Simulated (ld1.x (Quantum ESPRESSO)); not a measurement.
# A TM potential for nitrogen, from input to tests

Aim: build the potential from the settings below, then test how well it stands in for the atom: other configurations, scattering, ghost states and the plane-wave cutoff that it needs.

Method: ld1.x (Quantum ESPRESSO) 7.5, PBE, scalar-relativistic.

## Step 1: Settings

Typed settings, in words:

```json
{
  "element": "nitrogen (N, Z = 7)",
  "type": "norm-conserving Troullier–Martins (Kleinman–Bylander form)",
  "frozen core": "[He]",
  "valence charge": "5",
  "reference configuration": "2s2 2p3",
  "partial waves": "2s (bound): rc 0.75 bohr; 2p (bound): rc 1.65 bohr; 3d channel at -0.1 Ry: rc 1.55 bohr",
  "local potential": "the d channel",
  "core correction": "not asked for"
}
```

An earlier all-electron run gives the scale for the radii.

All-electron outer shells of the reference configuration (PBE, scalar-relativistic, ld1.x):

```json
{"shell": "1s", "level (eV)": "-384.72", "outermost node (bohr)": "–", "outermost maximum (bohr)": "0.15"}
{"shell": "2s", "level (eV)": "-18.58", "outermost node (bohr)": "0.32", "outermost maximum (bohr)": "1.02"}
{"shell": "2p", "level (eV)": "-7.09", "outermost node (bohr)": "–", "outermost maximum (bohr)": "0.98"}
```

## Step 2: Generating the potential

N.in reads:

```
 &input
   title='N', zed=7., rel=1, dft='PBE', iswitch=3,
   config='[He] 2s2 2p3 3d-2',
   nld=3, rlderiv=1.80, eminld=-3.0, emaxld=5.0, deld=0.02
 /
 &inputp
   pseudotype=2, tm=.true., lloc=2,
   nlcc=.false.,
   file_pseudopw='N.UPF', file_wfcaegen='ae.wfc', file_wfcncgen='nc.wfc', file_beta='beta', file_chi='chi'
 /
3
2S  1  0   2.00   0.00  0.75  0.75  0.0
2P  2  1   3.00   0.00  1.65  1.65  0.0
3D  3  2  -2.00  -0.10  1.55  1.55  0.0
 &test
   configts(1)='2s2 2p3'
 /
```

On the command line:

```bash
$ ld1.x < N.in > N.out
```

Output in N.out (without the banner and most projector matrices):

```text
     Program LD1 v.7.5
     --------------------------- All-electron run ----------------------------

     N
     scalar relativistic calculation

     atomic number is  7.00
     dft =PBE   lsd =0 sic =0 latt =0  beta=0.20 tr2=1.0E-14
     Exchange-correlation= PBE
                           (   1   4   3   4   0   0   0)
     mesh =1085 r(mesh) =  99.89202 a.u. xmin = -7.00 dx = 0.01250
     1 Ry =  13.60569312 eV, c = 137.03599908

     n l     nl                  e(Ry)          e(Ha)          e(eV)
     1 0     1S 1( 2.00)       -28.2764       -14.1382      -384.7204
     2 0     2S 1( 2.00)        -1.3658        -0.6829       -18.5828
     2 1     2P 1( 3.00)        -0.5211        -0.2606        -7.0900

     final scf error:  5.8E-15 reached in  23 iterations

     Etot =    -108.906480 Ry,     -54.453240 Ha,   -1481.748142 eV

     Ekin =     108.686336 Ry,      54.343168 Ha,    1478.752934 eV
     Encl =    -256.222520 Ry,    -128.111260 Ha,   -3486.084983 eV
     Eh   =      51.762930 Ry,      25.881465 Ha,     704.270546 eV
     Exc  =     -13.133226 Ry,      -6.566613 Ha,    -178.686639 eV

     normalization and overlap integrals

     s(1S/1S) =  1.000000  <r> =   0.2297  <r2> =    0.0714  r(max) =   0.1483
     s(2S/2S) =  1.000000  <r> =   1.3197  <r2> =    2.1153  r(max) =   1.0167
     s(2P/2P) =  1.000000  <r> =   1.4841  <r2> =    2.9193  r(max) =   0.9793

     ------------------------ End of All-electron run ------------------------

     --------------------- Generating NC pseudopotential ---------------------

      Generating local pot.: lloc=2, matching radius rcloc =   1.5500

      Wfc   2S  rcut= 0.744  Using Troullier-Martins method

      Wfc   2P  rcut= 1.655  Using Troullier-Martins method

     ------------------- End of pseudopotential generation -------------------

     [... the all-electron block is printed once more ...]


     Computing logarithmic derivative in   1.79564
     Computing logarithmic derivative in   1.79564
     Computing the partial wave expansion
     R is outside the sphere for l=    0 j= 0.00
     R is outside the sphere for l=    1 j= 0.00
       no projector for channel:   2

     ---------------------- Testing the pseudopotential ----------------------

     N
     scalar relativistic calculation

     atomic number is  7.00   valence charge is  5.00
     dft =PBE   lsd =0 sic =0 latt =0  beta=0.20 tr2=1.0E-14
     mesh =1085 r(mesh) =  99.89202 xmin = -7.00 dx = 0.01250

     n l     nl             e AE (Ry)        e PS (Ry)    De AE-PS (Ry)
     1 0     2S   1( 2.00)       -1.36581       -1.36582        0.00000
     2 1     2P   1( 3.00)       -0.52111       -0.52111        0.00000

     eps = 4.3E-16  iter =  6

     Etot =    -108.906480 Ry,     -54.453240 Ha,   -1481.748142 eV
     Etotps =   -19.207364 Ry,      -9.603682 Ha,    -261.329501 eV

     Ekin =      12.134293 Ry,       6.067147 Ha,     165.095473 eV
     Encl =     -43.189685 Ry,     -21.594842 Ha,    -587.625600 eV
     Ehrt =      16.210835 Ry,       8.105418 Ha,     220.559647 eV
     Ecxc =      -4.440086 Ry,      -2.220043 Ha,     -60.410448 eV
     Epseu=       0.077278 Ry,       0.038639 Ha,       1.051427 eV

     ---------------------- End of pseudopotential test ----------------------
```

It took 0.8 s on 1 thread of Neoverse-V1, shared host. This counts the later configuration tests of the new file too.

All-electron and pseudo partial waves u(r) = r·R(r), from the program's wave files:

```csv
r (bohr),2s AE,2s PS
0.082,-0.3625,0.0670
0.165,-0.3521,0.1366
0.248,-0.1839,0.2099
0.330,0.0306,0.2890
0.413,0.2450,0.3796
0.495,0.4313,0.4826
0.578,0.5862,0.5969
0.660,0.7048,0.7053
0.742,0.7909,0.7909
0.825,0.8488,0.8488
0.908,0.8819,0.8819
0.990,0.8947,0.8947
1.072,0.8917,0.8917
1.155,0.8763,0.8763
1.238,0.8516,0.8516
1.320,0.8205,0.8205
1.402,0.7848,0.7848
1.485,0.7457,0.7457
1.568,0.7049,0.7049
1.650,0.6640,0.6640
1.733,0.6227,0.6227
1.815,0.5825,0.5825
1.898,0.5430,0.5430
1.980,0.5055,0.5055
2.062,0.4696,0.4696
2.145,0.4350,0.4350
```

## Step 3: Testing the new file in other configurations

N.test.in reads:

```
 &input
   title='N', zed=7., rel=1, dft='PBE', iswitch=2,
   config='[He] 2s2 2p3 3d-2'
 /
 &test
   file_pseudo='N.UPF', nconf=8,
   configts(1)='2s2 2p3',
   configts(2)='2s2 2p2',
   configts(3)='2s2 2p1',
   configts(4)='2s2 2p0',
   configts(5)='2s1 2p4',
   configts(6)='2s1 2p3',
   configts(7)='2s2 2p3.3',
   configts(8)='2s1 2p0'
 /
```

On the command line:

```bash
$ ld1.x < N.test.in > N.test.out
```

N.test.out, the pseudopotential blocks:

```text
     ---------------------- Testing the pseudopotential ----------------------

     N
     scalar relativistic calculation

     atomic number is  7.00   valence charge is  5.00
     dft =PBE   lsd =0 sic =0 latt =0  beta=0.20 tr2=1.0E-14
     mesh =1085 r(mesh) =  99.89202 xmin = -7.00 dx = 0.01250

     n l     nl             e AE (Ry)        e PS (Ry)    De AE-PS (Ry)
     1 0     2S   1( 2.00)       -1.36581       -1.36582        0.00000
     2 1     2P   1( 3.00)       -0.52111       -0.52111        0.00000

     eps = 1.9E-16  iter =  6

     Etot =    -108.906480 Ry,     -54.453240 Ha,   -1481.748142 eV
     Etotps =   -19.207364 Ry,      -9.603682 Ha,    -261.329503 eV

     Ekin =      12.134293 Ry,       6.067147 Ha,     165.095472 eV
     Encl =     -43.189685 Ry,     -21.594843 Ha,    -587.625601 eV
     Ehrt =      16.210835 Ry,       8.105418 Ha,     220.559648 eV
     Ecxc =      -4.440086 Ry,      -2.220043 Ha,     -60.410448 eV
     Epseu=       0.077278 Ry,       0.038639 Ha,       1.051427 eV

     ---------------------- End of pseudopotential test ----------------------

     ---------------------- Testing the pseudopotential ----------------------

     N
     [...]
     n l     nl             e AE (Ry)        e PS (Ry)    De AE-PS (Ry)
     1 0     2S   1( 2.00)       -2.38592       -2.38614        0.00022
     2 1     2P   1( 2.00)       -1.52057       -1.51604       -0.00453

     eps = 8.1E-15  iter = 16

     Etot =    -107.907526 Ry,     -53.953763 Ha,   -1468.156687 eV
     Etotps =   -18.209826 Ry,      -9.104913 Ha,    -247.757309 eV
     dEtot_ae =       0.998954 Ry
     dEtot_ps =       0.997538 Ry,   Delta E=       0.001416 Ry

     [...]
     ---------------------- End of pseudopotential test ----------------------

     ---------------------- Testing the pseudopotential ----------------------

     N
     [...]
     n l     nl             e AE (Ry)        e PS (Ry)    De AE-PS (Ry)
     1 0     2S   1( 2.00)       -3.61318       -3.60564       -0.00754  !
     2 1     2P   1( 1.00)       -2.75706       -2.73028       -0.02677  !

     eps = 7.7E-15  iter = 21

     Etot =    -105.786813 Ry,     -52.893407 Ha,   -1439.302915 eV
     Etotps =   -16.102455 Ry,      -8.051228 Ha,    -219.085062 eV
     dEtot_ae =       3.119667 Ry
     dEtot_ps =       3.104909 Ry,   Delta E=       0.014757 Ry

     [...]
     ---------------------- End of pseudopotential test ----------------------

     ---------------------- Testing the pseudopotential ----------------------

     N
     [...]
     n l     nl             e AE (Ry)        e PS (Ry)    De AE-PS (Ry)
     1 0     2S   1( 2.00)       -5.00709       -4.96940       -0.03769  !
     2 1     2P   1( 0.00)       -4.19522       -4.10592       -0.08930  !

     eps = 1.2E-15  iter = 14

     Etot =    -102.326325 Ry,     -51.163163 Ha,   -1392.220578 eV
     Etotps =   -12.695292 Ry,      -6.347646 Ha,    -172.728241 eV
     dEtot_ae =       6.580155 Ry
     dEtot_ps =       6.512073 Ry,   Delta E=       0.068082 Ry

     [...]
     ---------------------- End of pseudopotential test ----------------------

     ---------------------- Testing the pseudopotential ----------------------

     N
     [...]
     n l     nl             e AE (Ry)        e PS (Ry)    De AE-PS (Ry)
     1 0     2S   1( 1.00)       -1.39869       -1.39928        0.00059
     2 1     2P   1( 4.00)       -0.55190       -0.55349        0.00159

     eps = 9.0E-15  iter = 13

     Etot =    -108.060693 Ry,     -54.030347 Ha,   -1470.240630 eV
     Etotps =   -18.362164 Ry,      -9.181082 Ha,    -249.829964 eV
     dEtot_ae =       0.845786 Ry
     dEtot_ps =       0.845201 Ry,   Delta E=       0.000586 Ry

     [...]
     ---------------------- End of pseudopotential test ----------------------

     ---------------------- Testing the pseudopotential ----------------------

     N
     [...]
     n l     nl             e AE (Ry)        e PS (Ry)    De AE-PS (Ry)
     1 0     2S   1( 1.00)       -2.39419       -2.39910        0.00491
     2 1     2P   1( 3.00)       -1.52782       -1.53046        0.00264

     eps = 4.7E-15  iter = 11

     Etot =    -107.041641 Ry,     -53.520820 Ha,   -1456.375713 eV
     Etotps =   -17.340588 Ry,      -8.670294 Ha,    -235.930724 eV
     dEtot_ae =       1.864839 Ry
     dEtot_ps =       1.866776 Ry,   Delta E=      -0.001937 Ry

     [...]
     ---------------------- End of pseudopotential test ----------------------

     ---------------------- Testing the pseudopotential ----------------------

     N
     [...]
     n l     nl             e AE (Ry)        e PS (Ry)    De AE-PS (Ry)
     1 0     2S   1( 2.00)       -1.11160       -1.11122       -0.00038
     2 1     2P   1( 3.30)       -0.27726       -0.27733        0.00007

     eps = 3.7E-15  iter = 11

     Etot =    -109.025475 Ry,     -54.512738 Ha,   -1483.367158 eV
     Etotps =   -19.326383 Ry,      -9.663192 Ha,    -262.948841 eV
     dEtot_ae =      -0.118996 Ry
     dEtot_ps =      -0.119019 Ry,   Delta E=       0.000024 Ry

     [...]
     ---------------------- End of pseudopotential test ----------------------

     ---------------------- Testing the pseudopotential ----------------------

     N
     [...]
     n l     nl             e AE (Ry)        e PS (Ry)    De AE-PS (Ry)
     1 0     2S   1( 1.00)       -6.43650       -6.37906       -0.05744  !
     2 1     2P   1( 0.00)       -5.70130       -5.54252       -0.15878  !

     eps = 9.2E-15  iter =  8

     Etot =     -96.606746 Ry,     -48.303373 Ha,   -1314.401743 eV
     Etotps =    -7.021961 Ry,      -3.510980 Ha,     -95.538645 eV
     dEtot_ae =      12.299733 Ry
     dEtot_ps =      12.185403 Ry,   Delta E=       0.114330 Ry

     [...]
     ---------------------- End of pseudopotential test ----------------------
```

Energies count from the reference configuration 2s2 2p3; the error is all-electron less pseudo.

```csv
valence configuration,charge,ΔE all-electron (eV),error AE − PS (meV)
2s2 2p2,+1,13.591,+19
2s2 2p1,+2,42.445,+201
2s2 2p0,+3,89.528,+926
2s1 2p4,0,11.508,+8.0
2s1 2p3,+1,25.372,-26
2s2 2p3.3,-0.3,-1.619,+0.3
2s1 2p0,+4,167.346,+1556
```

## Step 4: Scattering by logarithmic derivatives

Taken from the files of the generation run. The phase is arctan(r·u′/u) with u = r·R, unwrapped, with energies in Ry. A pole is an energy at which the radial function vanishes at the test radius. The pseudo phase is shifted by a multiple of π to meet the all-electron one at the reference energy. Levels narrower than the energy grid can be missing from the poles. The last column is the largest difference on the grid between −1 and +1 Ry.

| channel | radius (bohr) | reference (Ry) | poles AE | poles PS | window around the reference with phases within 0.05 rad (Ry) | largest difference near zero (rad) |
| --- | --- | --- | --- | --- | --- | --- |
| s | 1.80 | -1.37 | -0.15 | -0.15 | below 3.8 | 0.002 |
| p | 1.80 | -0.52 | 0.61 | 0.62 | below 3.4 | 0.004 |
| d | 1.80 | -0.10 | none | none | the whole range | 0.000 |

Phases (rad) along the scan:

```
E (Ry)    p AE    p PS    s AE    s PS
 -3.00   1.199   1.200   1.046   1.045
 -2.52   1.145   1.146   0.860   0.859
 -2.04   1.058   1.059   0.375   0.374
 -1.56   0.891   0.892  -0.659  -0.659
 -1.08   0.460   0.461  -1.244  -1.244
 -0.60  -0.597  -0.597  -1.464  -1.465
 -0.12  -1.261  -1.260  -1.576  -1.577
  0.36  -1.500  -1.498  -1.649  -1.650
  0.84  -1.622  -1.618  -1.705  -1.707
  1.32  -1.704  -1.699  -1.755  -1.758
  1.80  -1.774  -1.765  -1.804  -1.809
  2.28  -1.845  -1.831  -1.859  -1.867
  2.76  -1.928  -1.904  -1.926  -1.939
  3.24  -2.039  -1.998  -2.013  -2.037
  3.72  -2.208  -2.130  -2.140  -2.184
  4.20  -2.499  -2.340  -2.340  -2.430
  4.68  -3.006  -2.699  -2.680  -2.861
```

## Step 5: Cutoff and ghost test in a Bessel basis

A separate test, outside the generator: the pseudo-atom's Hamiltonian at the reference potential is diagonalised in spherical Bessel functions j_l(qr) that vanish at 20 bohr, with q² up to the cutoff.

All-electron valence levels (Ry): 2s -1.3658, 2p -0.5211. The lowest levels of each channel (Ry) by cutoff; the last column sums, over occupied levels, occupation times the distance from the level at 400 Ry. A positive value at high cutoff is not a bound level.

| cutoff (Ry) | s #1 | p #1 | d #1 | f #1 | Σ f·Δε (mRy) |
| --- | --- | --- | --- | --- | --- |
| 8 | -1.2453 | -0.1293 | 0.0769 | 0.1195 | 1416.7 |
| 18 | -1.2744 | -0.3524 | 0.0768 | 0.1195 | 689.0 |
| 30 | -1.3251 | -0.4901 | 0.0768 | 0.1195 | 174.7 |
| 50 | -1.3573 | -0.5207 | 0.0768 | 0.1195 | 18.3 |
| 80 | -1.3587 | -0.5211 | 0.0768 | 0.1195 | 14.5 |
| 100 | -1.3611 | -0.5212 | 0.0768 | 0.1195 | 9.4 |
| 120 | -1.3635 | -0.5212 | 0.0768 | 0.1195 | 4.7 |
| 180 | -1.3653 | -0.5212 | 0.0768 | 0.1195 | 1.1 |
| 230 | -1.3654 | -0.5212 | 0.0768 | 0.1195 | 0.8 |
| 300 | -1.3658 | -0.5212 | 0.0768 | 0.1195 | 0.1 |
| 400 | -1.3658 | -0.5212 | 0.0768 | 0.1195 | 0.0 |

The sum stays within 10 mRy from 100 Ry and within 1 mRy from 230 Ry. The sum leaves out empty levels, which can need more. Ghost test: no level below the all-electron spectrum of its channel (s, p, d, f tested).

## Step 6: Outcome

```
                                                quantity                   value
               cutoffs for 10 and 1 mRy, occupied levels       100 Ry and 230 Ry
                                            bound ghosts              none found
                            largest test error (AE − PS)  +1556 meV, for 2s1 2p0
largest phase difference near zero energy, channels read               0.004 rad
```

In words: By total energies transferability is poor: the largest error is 1556 meV on 167.3 eV, for 2s1 2p0. That test lies far up in energy; among those under 40 eV, nearer to bonding, the largest error is 26 meV. The potential is hard: the looser tolerance needs 100 Ry. The slowest occupied level is 2s: taken alone it needs 140 Ry to come within 1 mRy, against 50 Ry for 2p. The Bessel-basis test finds no level below the valence levels. Near zero energy the phases of the channels with partial waves agree within 0.004 rad. These are tests on the free atom; a crystal test is still owed.
